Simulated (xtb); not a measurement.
**CH4BBrO (SMILES OCBBr): GFN0-xTB**

Wanted: a geometry optimisation of CH4BBrO. 

The results are computed with xtb 6.7.1.

3 further runs of the same task are left out: 3 set aside as unsound or not needed.

## Step 1: The system as given

CH4BBrO: 8 atoms, total charge 0, spin state singlet. SMILES: `OCBBr`. All atoms were displaced at random from a relaxed shape. The run starts from this shape.

Bond lengths: O1–C2 1.236 Å, C2–B3 1.637 Å, B3–Br4 1.872 Å, O1–H5 0.895 Å, C2–H6 1.078 Å, C2–H7 1.207 Å, B3–H8 1.196 Å. Angles: O1–C2–B3 119.9°, C2–B3–Br4 117.0°, O1–C2–H6 114.9°, O1–C2–H7 110.5°, B3–C2–H6 103.5°, B3–C2–H7 103.4°, C2–O1–H5 116.7°, C2–B3–H8 122.7°, Br4–B3–H8 118.1°, H6–C2–H7 102.7°.

## Step 2: A geometry optimisation at GFN0-xTB

The input, struc.tmol:

```
$coord
     -0.319817249332      2.800385144083     -0.474661407984  o
      0.803398164623      0.992767619572      0.487813901811  c
     -0.518087314327     -1.803724688694      0.521942355622  b
     -3.313804834883     -2.283034822944     -1.592415513438  br
     -1.363002761909      2.450540146631     -1.759335022027  h
      1.374851344710      1.271596709261      2.423195809608  h
      2.788460972237      0.628144963826     -0.574117693923  h
      0.514893677177     -3.632885091026      1.353478542241  h
$end
```

The run is started by

```bash
$ xtb -o extreme --gfn0 -- struc.tmol > out.txt
```

Standard output:

```text
* xtb version 6.7.1
[...]
[WARNING] Please study the warnings concerning your input carefully
-1- prog_main_parseArguments: The use of '--gfn0' is discouraged, please use '--gfn 0' next time
########################################################################
[...]
          :  # basis functions                  30          :
[...]
          :  # electrons                        24          :
[...]
 Zeroth order Hamiltonian       ...        0 min,  0.000 sec ( 11.894%)
[...]
   *** GEOMETRY OPTIMIZATION CONVERGED AFTER 21 ITERATIONS ***
[...]
         ::                     SUMMARY                     ::
         :::::::::::::::::::::::::::::::::::::::::::::::::::::
         :: total energy             -12.595685895911 Eh    ::
         :: gradient norm              0.000019705355 Eh/a0 ::
         :: HOMO-LUMO gap              4.280477514286 eV    ::
         ::.................................................::
         :: H0 energy                -12.620712211698 Eh    ::
         :: repulsion energy           0.099992776266 Eh    ::
         :: electrostat energy        -0.048013450000 Eh    ::
         :: -> Gsolv                   0.000000000000 Eh    ::
         ::    -> Gsasa                0.000000000000 Eh    ::
         ::    -> Gshift               0.000000000000 Eh    ::
         :: dispersion energy         -0.001634121910 Eh    ::
         :: short-range corr.         -0.025318888569 Eh    ::
         :: add. restraining           0.000000000000 Eh    ::
         :: total charge              -0.000000000000 e     ::
         :::::::::::::::::::::::::::::::::::::::::::::::::::::
[...]
        12        2.0000           -0.4060936             -11.0504 (HOMO)
        13                         -0.2487889              -6.7699 (LUMO)
[...]
     #   Z          covCN         q      C6AA      α(0)
     1   8 o        1.654    -0.494    22.585     6.428
     2   6 c        3.617     0.099    21.617     6.777
     3   5 b        2.686    -0.023    37.476    10.014
     4  35 br       0.869    -0.223   186.663    22.043
     5   1 h        0.805     0.344     0.603     1.220
     6   1 h        0.924     0.106     1.729     2.056
     7   1 h        0.924     0.079     1.992     2.207
     8   1 h        0.936     0.112     1.676     2.024
[...]
     #   Z sym  total        # sym  WBO       # sym  WBO       # sym  WBO
 ---------------------------------------------------------------------------
     1   8 o    2.039 --     2 c    0.989     5 h    0.972
     2   6 c    3.876 --     1 o    0.989     6 h    0.967     7 h    0.959
                             3 b    0.943
     3   5 b    2.863 --     4 br   0.991     2 c    0.943     8 h    0.879
     4  35 br   1.086 --     3 b    0.991
     5   1 h    0.999 --     1 o    0.972
     6   1 h    1.004 --     2 c    0.967
     7   1 h    0.996 --     2 c    0.959
     8   1 h    0.897 --     3 b    0.879
 ---------------------------------------------------------------------------
[...]
          | TOTAL ENERGY              -12.595685895911 Eh   |
          | GRADIENT NORM               0.000019705355 Eh/α |
          | HOMO-LUMO GAP               4.280477514286 eV   |
           -------------------------------------------------
[...]
```

Standard error:

```text
normal termination of xtb
```

It took 0.15 s on 1 thread of Intel Xeon at 2.50GHz (Skylake/Cascade Lake), shared host.

Steps, from the record of the run:

```
step  energy from the first frame kept (eV)
   0                                 0.0000
   1                                -0.7384
   2                                -0.9894
   3                                -1.0154
   4                                -1.0279
   5                                -1.0312
   6                                -1.0328
   7                                -1.0332
   8                                -1.0333
   9                                -1.0333
  10                                -1.0334
  11                                -1.0335
  12                                -1.0336
  13                                -1.0338
  14                                -1.0339
  15                                -1.0339
  16                                -1.0340
  17                                -1.0340
  18                                -1.0340
  19                                -1.0340
  20                                -1.0340
```

After the run. Bond lengths: O1–C2 1.425 Å, C2–B3 1.565 Å, B3–Br4 1.895 Å, O1–H5 0.964 Å, C2–H6 1.091 Å, C2–H7 1.097 Å, B3–H8 1.178 Å. Angles: O1–C2–B3 114.2°, C2–B3–Br4 120.0°, O1–C2–H6 105.6°, O1–C2–H7 110.8°, B3–C2–H6 110.2°, B3–C2–H7 108.3°, C2–O1–H5 107.9°, C2–B3–H8 118.6°, Br4–B3–H8 121.4°, H6–C2–H7 107.5°.

## Step 3: Results

Level: GFN0-xTB.

```
                      quantity         value
       total energy at the end  -12.59569 Eh
                 dipole moment        1.94 D
                   HOMO energy     -11.05 eV
                   LUMO energy      -6.77 eV
                 HOMO–LUMO gap       4.28 eV
             dispersion energy  -4.29 kJ/mol
mean polarisability (D4 model)    52.8 bohr³
```

**Reading.** At the final geometry: Bond lengths: O1–C2 1.425 Å, C2–B3 1.565 Å, B3–Br4 1.895 Å, O1–H5 0.964 Å, C2–H6 1.091 Å, C2–H7 1.097 Å, B3–H8 1.178 Å. Angles: O1–C2–B3 114.2°, C2–B3–Br4 120.0°, O1–C2–H6 105.6°, O1–C2–H7 110.8°, B3–C2–H6 110.2°, B3–C2–H7 108.3°, C2–O1–H5 107.9°, C2–B3–H8 118.6°, Br4–B3–H8 121.4°, H6–C2–H7 107.5°. The optimisation took 21 steps and changed the energy by -1.034 eV.
